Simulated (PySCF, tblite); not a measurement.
# C3H11ClGeSi: geometry, infrared bands and NMR shifts

Aim: predict the infrared bands and NMR shifts of C3H11ClGeSi (`C[C@H](Cl)[SiH2][CH2][GeH3]`).

Computed with tblite 0.8.0 and PySCF 2.14.0, with density-fitted response routines of our own, on a single molecule in the gas phase. Atoms are numbered from 0 throughout.

### Step 1. The molecule as given

17 atoms, charge 0, multiplicity 1; geometry from: force field or distance geometry start.

Bonds of the start (Å): C0–C1 1.53, C1–Cl2 1.80, C1–Si3 1.87, Si3–C4 1.88, C4–Ge5 1.95, C0–H6 1.10, C0–H7 1.11, C0–H8 1.11, C1–H9 1.11, Si3–H10 1.46, Si3–H11 1.47, C4–H12 1.11, C4–H13 1.10, Ge5–H14 1.56, Ge5–H15 1.55, Ge5–H16 1.55.

### Step 2. Optimising the geometry with GFN2-xTB

The job: settings as JSON, then the geometry in Å.

```
{"job": {"kind": "relax", "xc": "GFN2-xTB", "basis": "xTB"}, "charge": 0, "multiplicity": 1}
C      2.407600     1.094400    -0.129600
C      1.147400     0.546300     0.540300
Cl     1.607900    -0.268700     2.078100
Si     0.279900    -0.678000    -0.578700
C     -1.253600    -1.371500     0.259900
Ge    -2.544600     0.056800     0.550900
H      3.116200     0.283100    -0.364000
H      2.129900     1.622800    -1.066300
H      2.902000     1.826100     0.542900
H      0.453200     1.375700     0.781400
H     -0.100700    -0.020000    -1.826300
H      1.193300    -1.797600    -0.872000
H     -1.712300    -2.135200    -0.397400
H     -0.976600    -1.835800     1.219300
H     -1.965600     1.084500     1.571100
H     -3.849800    -0.545200     1.138200
H     -2.841200     0.774500    -0.785300
```

The run is started by

```console
$ OMP_NUM_THREADS=1 python probes_run.py task.json out
```

The driver reads the jobs from task.json and runs them one after another.

The log of the run:

```text
step      E/eV     max force
  0    -549.96539    1.123
  1    -550.03851    0.634
  2    -550.08884    0.405
  3    -550.10585    0.367
  4    -550.12057    0.240
  5    -550.12476    0.160
  6    -550.12838    0.186
  7    -550.13153    0.167
  8    -550.13452    0.149
  9    -550.13627    0.116
 10    -550.13738    0.087
 11    -550.13839    0.094
 12    -550.13957    0.085
 13    -550.14059    0.080
 14    -550.14125    0.062
 15    -550.14164    0.045
 16    -550.14199    0.046
 17    -550.14246    0.074
 18    -550.14311    0.087
 19    -550.14384    0.069
 20    -550.14446    0.062
 21    -550.14494    0.054
 22    -550.14537    0.080
 23    -550.14578    0.069
 24    -550.14613    0.049
 25    -550.14642    0.045
 26    -550.14667    0.061
 27    -550.14696    0.074
 28    -550.14724    0.056
 29    -550.14743    0.032
 30    -550.14753    0.022
 31    -550.14759    0.022
 32    -550.14766    0.025
 33    -550.14775    0.031
 34    -550.14783    0.023
 35    -550.14787    0.014
 36    -550.14790    0.015
 37    -550.14794    0.021
 38    -550.14799    0.026
 39    -550.14806    0.024
 40    -550.14813    0.019
 41    -550.14819    0.017
 42    -550.14826    0.022
 43    -550.14835    0.029
 44    -550.14845    0.025
 45    -550.14857    0.025
 46    -550.14868    0.026
 47    -550.14878    0.027
 48    -550.14889    0.028
 49    -550.14899    0.029
 50    -550.14909    0.027
 51    -550.14921    0.031
 52    -550.14933    0.034
 53    -550.14947    0.030
 54    -550.14962    0.035
 55    -550.14982    0.037
 56    -550.15016    0.059
 57    -550.15068    0.081
 58    -550.15130    0.093
 59    -550.15195    0.073
 60    -550.15251    0.065
 61    -550.15306    0.071
 62    -550.15369    0.063
 63    -550.15423    0.052
 64    -550.15439    0.059
 65    -550.15473    0.047
 66    -550.15496    0.043
 67    -550.15598    0.037
 68    -550.15631    0.048
 69    -550.15665    0.041
 70    -550.15681    0.036
 71    -550.15702    0.039
 72    -550.15729    0.046
 73    -550.15764    0.059
 74    -550.15795    0.057
 75    -550.15825    0.043
 76    -550.15861    0.052
 77    -550.15921    0.065
 78    -550.15994    0.074
 79    -550.16052    0.056
 80    -550.16094    0.051
 81    -550.16130    0.045
 82    -550.16170    0.053
 83    -550.16212    0.052
 84    -550.16240    0.042
 85    -550.16257    0.031
 86    -550.16267    0.021
 87    -550.16276    0.018
 88    -550.16284    0.020
 89    -550.16296    0.023
 90    -550.16306    0.022
 91    -550.16314    0.018
 92    -550.16318    0.016
 93    -550.16321    0.016
 94    -550.16325    0.012
 95    -550.16329    0.015
 96    -550.16333    0.013
 97    -550.16336    0.009
```

Step by step: (not every step is listed)

```tsv
step	energy from step 0 (eV)	largest force (eV/Å)
0	0.0000	1.1230
1	-0.0731	0.6337
2	-0.1235	0.4050
3	-0.1405	0.3666
4	-0.1552	0.2397
5	-0.1594	0.1596
6	-0.1630	0.1864
7	-0.1661	0.1669
8	-0.1691	0.1493
16	-0.1766	0.0459
24	-0.1807	0.0487
32	-0.1823	0.0245
40	-0.1827	0.0193
48	-0.1835	0.0284
56	-0.1848	0.0586
64	-0.1890	0.0595
72	-0.1919	0.0459
80	-0.1956	0.0507
88	-0.1975	0.0201
92	-0.1978	0.0162
93	-0.1978	0.0156
94	-0.1979	0.0124
95	-0.1979	0.0148
96	-0.1979	0.0132
97	-0.1980	0.0093
```

Distances of close pairs at the start and the end, largest changes first:

```tsv
bond	before (Å)	after (Å)	change (Å)
Ge5–H14	1.560	1.491	-0.068
Ge5–H15	1.553	1.500	-0.053
Ge5–H16	1.545	1.498	-0.048
C1–Si3	1.872	1.914	+0.042
C0–H7	1.111	1.088	-0.023
C0–H8	1.110	1.089	-0.021
C4–Ge5	1.947	1.967	+0.020
C4–H12	1.107	1.089	-0.018
```

The final coordinates are the input of the step that follows.

### Step 3. Harmonic vibrations with GFN2-xTB

The job: settings as JSON, then the geometry in Å.

```
{"job": {"kind": "ir", "xc": "GFN2-xTB", "basis": "xTB"}, "charge": 0, "multiplicity": 1}
C      2.409156     1.118363    -0.091337
C      1.044761     0.636152     0.349557
Cl     1.143619     0.031086     2.039085
Si     0.327473    -0.800699    -0.691202
C     -1.265933    -1.397964     0.141875
Ge    -2.441711     0.057449     0.750308
H      3.123931     0.298639    -0.088207
H      2.338312     1.510772    -1.103831
H      2.782422     1.906308     0.561197
H      0.348987     1.477643     0.394197
H      0.063985    -0.273898    -2.037859
H      1.325980    -1.873034    -0.741491
H     -1.816267    -2.025552    -0.557783
H     -1.024185    -2.021195     1.001675
H     -1.858824     0.864508     1.860350
H     -3.745383    -0.492890     1.247446
H     -2.763320     0.996342    -0.371589
```

The log of the run:

```text
mode    cm-1     km/mol
  1      45.0      1.24
  2      52.3      0.07
  3      96.7      0.50
  4     125.2      0.03
  5     149.3      0.53
  6     209.0      2.30
  7     228.9      1.44
  8     260.8      1.40
  9     340.0      3.78
 10     447.4     36.34
 11     464.9      5.27
 12     485.0     47.25
 13     538.6      9.29
 14     599.4     46.27
 15     637.7     31.16
 16     683.3    123.83
 17     723.0     72.40
 18     728.6    260.27
 19     760.8    387.66
 20     770.4    219.85
 21     815.3    208.83
 22     862.1    120.01
 23     874.0     86.18
 24     994.1      6.83
 25    1004.8      2.40
 26    1040.1      7.36
 27    1106.5      8.43
 28    1109.1     73.27
 29    1182.7      7.69
 30    1263.7      7.43
 31    1408.5      7.31
 32    1428.5      2.36
 33    1485.3      5.59
 34    1497.3      3.58
 35    1968.7    189.45
 36    2044.1    430.88
 37    2086.0    427.91
 38    2211.5    392.72
 39    2246.9    258.33
 40    2923.2     26.06
 41    2974.4     45.38
 42    2981.4     11.10
 43    3015.4     21.38
 44    3025.2     23.83
 45    3036.2     12.61
```

The strongest bands and the atoms that carry them (share of the mass-weighted mode):

```tsv
cm⁻¹	km/mol	atoms
729	260.3	H10 26 %, C4 22 %, H11 17 %, H12 12 %
761	387.7	H10 40 %, H11 39 %
770	219.8	H14 19 %, C4 17 %, H16 16 %, Si3 12 %
815	208.8	C4 25 %, Si3 19 %, H16 17 %, H14 15 %
2044	430.9	H16 53 %, H15 44 %
2086	427.9	H14 84 %
2212	392.7	H10 96 %
2247	258.3	H11 96 %
```

### Step 4. Shielding tensors: PBE0/pcSseg-1

Settings changed since step 3:

```diff
@@ -1,2 +1,2 @@
-{"job": {"kind": "ir", "xc": "GFN2-xTB", "basis": "xTB"}, "charge": 0, "multiplicity": 1}
+{"job": {"kind": "nmr", "xc": "PBE0", "basis": "pcSseg-1"}, "charge": 0, "multiplicity": 1}
 C      2.409156     1.118363    -0.091337
```

Level: GIAO PBE0/pcSseg-1 NMR shielding, non-relativistic, gas phase.

The log of the run:

```text
coarse grid: 62880 points
cycle   1  E = -2946.6111211732  dE = -4.030e-01  |g| = 9.055e-01  |ddm| = 3.674e+00
cycle   2  E = -2946.5883491638  dE =  2.277e-02  |g| = 9.101e-01  |ddm| = 9.665e-01
cycle   3  E = -2946.6812463617  dE = -9.290e-02  |g| = 9.580e-02  |ddm| = 5.990e-01
cycle   4  E = -2946.6828104823  dE = -1.564e-03  |g| = 3.987e-02  |ddm| = 1.116e-01
cycle   5  E = -2946.6832160743  dE = -4.056e-04  |g| = 5.552e-03  |ddm| = 3.892e-02
cycle   6  E = -2946.6832225617  dE = -6.487e-06  |g| = 1.783e-03  |ddm| = 7.559e-03
final grid: 129432 points
cycle   7  E = -2946.6832252396  dE =  3.689e-07  |g| = 2.205e-03  |ddm| = 4.813e-03
cycle   8  E = -2946.6832241411  dE =  1.099e-06  |g| = 3.057e-03  |ddm| = 5.271e-03
cycle   9  E = -2946.6832263866  dE = -2.246e-06  |g| = 2.198e-04  |ddm| = 2.984e-03
cycle  10  E = -2946.6832263990  dE = -1.240e-08  |g| = 2.896e-05  |ddm| = 2.523e-04
cycle  11  E = -2946.6832263992  dE = -1.169e-10  |g| = 3.888e-06  |ddm| = 2.134e-05
converged SCF energy = -2946.6832263992

GIAO shielding tensors (ppm)
atom      isotropic    diamagn.    paramagn.     s11        s22        s33       span
  0 C      163.285     245.407     -82.121    144.849    158.140    186.868     42.019
  1 C      140.730     253.734    -113.005    107.785    136.552    177.852     70.067
  2 Cl     825.036    1149.096    -324.059    644.896    777.848   1052.366    407.471
  3 Si     379.343     880.837    -501.494    334.524    378.998    424.507     89.983
  4 C      200.067     255.881     -55.815    193.570    197.636    208.994     15.423
  5 Ge    1571.285    2755.770   -1184.485   1504.067   1515.067   1694.722    190.656
  6 H       30.203      29.181       1.022     26.238     28.430     35.943      9.705
  7 H       30.314      29.092       1.222     25.085     27.837     38.020     12.935
  8 H       29.760      28.471       1.290     25.037     27.487     36.757     11.720
  9 H       28.291      33.470      -5.180     23.835     28.593     32.443      8.609
 10 H       27.397      30.423      -3.025     23.533     25.701     32.959      9.426
 11 H       27.479      30.075      -2.595     23.564     25.866     33.008      9.444
 12 H       31.851      30.094       1.757     25.280     28.702     41.571     16.290
 13 H       31.218      31.125       0.093     26.594     28.156     38.905     12.310
 14 H       27.872      29.905      -2.033     19.750     25.695     38.171     18.420
 15 H       28.005      28.520      -0.515     20.938     22.209     40.868     19.930
 16 H       28.248      29.677      -1.430     21.469     23.488     39.785     18.316
```

Wall time 80 s (1 thread of Arm Neoverse N1, shared host); peak memory 0.85 GiB.

The references, computed at this level on geometries of the same kind, shield at (ppm): 1H TMS 31.72, 13C TMS 186.9, 29Si TMS 349.2, 73Ge GeMe4 1331, 35Cl HCl 950. Their shielding less the atom's gives the shift. The references are single molecules in the gas phase. Atoms listed in one row are averaged.

```tsv
atoms	environment	σ (ppm)	δ (ppm)
C1	sp3 CH bonded to Cl and Si	140.7	46.2
C0	methyl carbon	163.3	23.6
C4	sp3 CH2 bonded to Ge and Si	200.1	-13.1
H10	hydrogen on a silicon bonded to 2 C	27.40	4.32
H11	hydrogen on a silicon bonded to 2 C	27.48	4.24
H14, H15, H16	hydrogen on a germanium bonded to C	28.04	3.68
H9	hydrogen on an sp3 CH bonded to Cl and Si	28.29	3.43
H6, H7, H8	hydrogen on a methyl carbon	30.09	1.62
H13	hydrogen on an sp3 CH2 bonded to Ge and Si	31.22	0.50
H12	hydrogen on an sp3 CH2 bonded to Ge and Si	31.85	-0.13
Cl2	chlorine bonded to C	825	125
Si3	silicon bonded to 2 C, 2 H	379.3	-30.2
Ge5	germanium bonded to C, 3 H	1571	-240
```

The run also stored atomic charges by several schemes (e):

```tsv
atoms	Mulliken	IAO	Hirshfeld	ESP fit
C0	-0.20	-0.41	-0.12	-0.56
C1	-0.58	-0.35	-0.07	-0.09
Cl2	-0.14	-0.12	-0.05	-0.15
Si3	0.73	0.76	0.32	0.45
C4	-0.80	-0.78	-0.24	-0.59
Ge5	0.20	0.48	0.30	0.41
```

Mayer bond orders: C0–C1 1.03, C1–Cl2 0.97, C1–Si3 0.81, Si3–C4 0.91, C4–Ge5 0.95.

Orbitals, density, ELF and potential are computed afterwards from the orbital file.

Frontier orbitals at PBE0/pcSseg-1, with the share of their density that lies nearest to each atom:

```tsv
orbital	energy (eV)	lies on
HOMO	-7.93	Cl2 52 %; C1 18 %; Si3 9 %
LUMO	0.34	Cl2 17 %; C1 14 %; H10, H11 about 10 % each
```

ELF in a plane through or near 7 of the atoms.

Ten even steps from ' ' (0.00) to '@' (1.00):
```
                                                        
                                                        
                        ..                              
                  ..++%%%%++..                          
                  --%%@@@@%%::    ::****..              
                  ::%%@@@@%%--::::%%@@@@%%..            
                    ++%%++....++++%%@@@@%%..            
          ..****--  ..::::**==**##++@@%%--              
          ::%%%%##....**..++..%%##--**==..              
          ..**%%**++**%%@@##--++##%%##----==####--      
            ==--**##%%::##**::..==--::::--@@@@@@%%      
          ::%%%%==####==%%##..  --..####..@@@@@@@@::    
          ##@@@@@@--==%%@@%%..  ++::====::@@@@@@@@..    
          ##@@@@%%  ..##@@##    @@@@##----**@@%%--      
          ::%%@@++    ::==..  ::@@@@@@==....--::        
                              ..%%@@%%::                
                                --==--                  
                                                        
                                                        
                                                        
```
The map spans 12.9 Å across and 9.7 Å up, centred on the molecule. Atoms in the plane (x, y in Å): C0 (-2.6, -0.4), C1 (-1.1, -0.4), Si3 (-0.2, 1.2), Ge5 (2.4, -0.8), H8 (-3.1, -1.3), H12 (2.2, 1.7), H15 (3.8, -0.8).

log10 of the density (e/Å³) in the same plane.

Values, 10 rows by 14 columns:
```
-4.0 -4.0 -4.0 -4.0 -4.0 -4.0 -3.9 -4.0 -4.0 -4.0 -4.0 -4.0 -4.0 -4.0
-4.0 -4.0 -4.0 -4.0 -3.7 -2.7 -2.4 -2.7 -3.3 -3.5 -4.0 -4.0 -4.0 -4.0
-4.0 -4.0 -4.0 -3.8 -2.8 -1.5 -0.9 -1.4 -1.9 -1.6 -2.3 -3.8 -4.0 -4.0
-4.0 -4.0 -3.4 -2.4 -2.1 -1.1 -0.2 -0.4 -0.5  0.2 -1.2 -3.0 -4.0 -4.0
-4.0 -3.9 -2.4 -0.9 -0.6 -0.9  0.0  0.2  0.1  0.0 -1.2 -2.1 -2.9 -4.0
-4.0 -3.6 -2.2 -0.4  1.3  0.2  0.1 -0.9 -0.6  0.4 -0.3 -0.7 -1.9 -3.5
-4.0 -3.7 -2.1 -0.3  0.0 -0.4  0.1 -1.2 -0.7  0.9 -0.1 -0.5 -1.8 -3.4
-4.0 -4.0 -2.9 -1.6 -1.5 -1.9 -1.4 -1.9 -0.9 -0.6 -1.4 -1.9 -2.7 -4.0
-4.0 -4.0 -4.0 -3.5 -3.4 -3.6 -3.3 -3.0 -2.2 -2.0 -2.6 -3.2 -3.9 -4.0
-4.0 -4.0 -4.0 -4.0 -4.0 -4.0 -4.0 -4.0 -3.7 -3.6 -4.0 -4.0 -4.0 -4.0
```
The map spans 12.9 Å across and 9.7 Å up, centred on the molecule. Atoms in the plane (x, y in Å): C0 (-2.6, -0.4), C1 (-1.1, -0.4), Si3 (-0.2, 1.2), Ge5 (2.4, -0.8), H8 (-3.1, -1.3), H12 (2.2, 1.7), H15 (3.8, -0.8).

On the surface of density 0.002 e/bohr³ the electrostatic potential runs from -0.73 V near Cl2 to 1.00 V near H10.

### Step 5. Outcome

```
                                                              quantity                                          value
                             strongest single infrared mode (GFN2-xTB)                          2044 cm⁻¹, 431 km/mol
                                          zero-point energy (GFN2-xTB)                                  75.7 kcal/mol
                                13C shifts against TMS (PBE0/pcSseg-1)                          46.2, 23.6, -13.1 ppm
1H shifts against TMS (PBE0/pcSseg-1, means over atoms taken as alike)  4.32, 4.24, 3.68, 3.43, 1.62, 0.50, -0.13 ppm
                               35Cl shifts against HCl (PBE0/pcSseg-1)                                        125 ppm
                               29Si shifts against TMS (PBE0/pcSseg-1)                                      -30.2 ppm
                             73Ge shifts against GeMe4 (PBE0/pcSseg-1)                                       -240 ppm
                                 surface potential, least and greatest                             -0.73 V and 1.00 V
```

In words: Relaxing lowered the energy by 0.198 eV in 97 steps; the close pair that moved most is Ge5–H14, from 1.560 to 1.491 Å. No mode is imaginary among the 45: a minimum at this level. The strongest single mode, at 2044 cm⁻¹, moves mainly H16 and H15. Unscaled tight-binding wavenumbers are off by several per cent, some by more. Its intensities can rank the bands wrongly. The most deshielded carbon is C1 (sp3 CH bonded to Cl and Si), at 46.2 ppm: pulled downfield by the heteroatom. At PBE0/pcSseg-1: The largest span, 407 ppm, is at Cl2, where the paramagnetic term is -324 ppm. Spin-orbit coupling is left out, which matters for shieldings and couplings at and beside the heavy atoms.
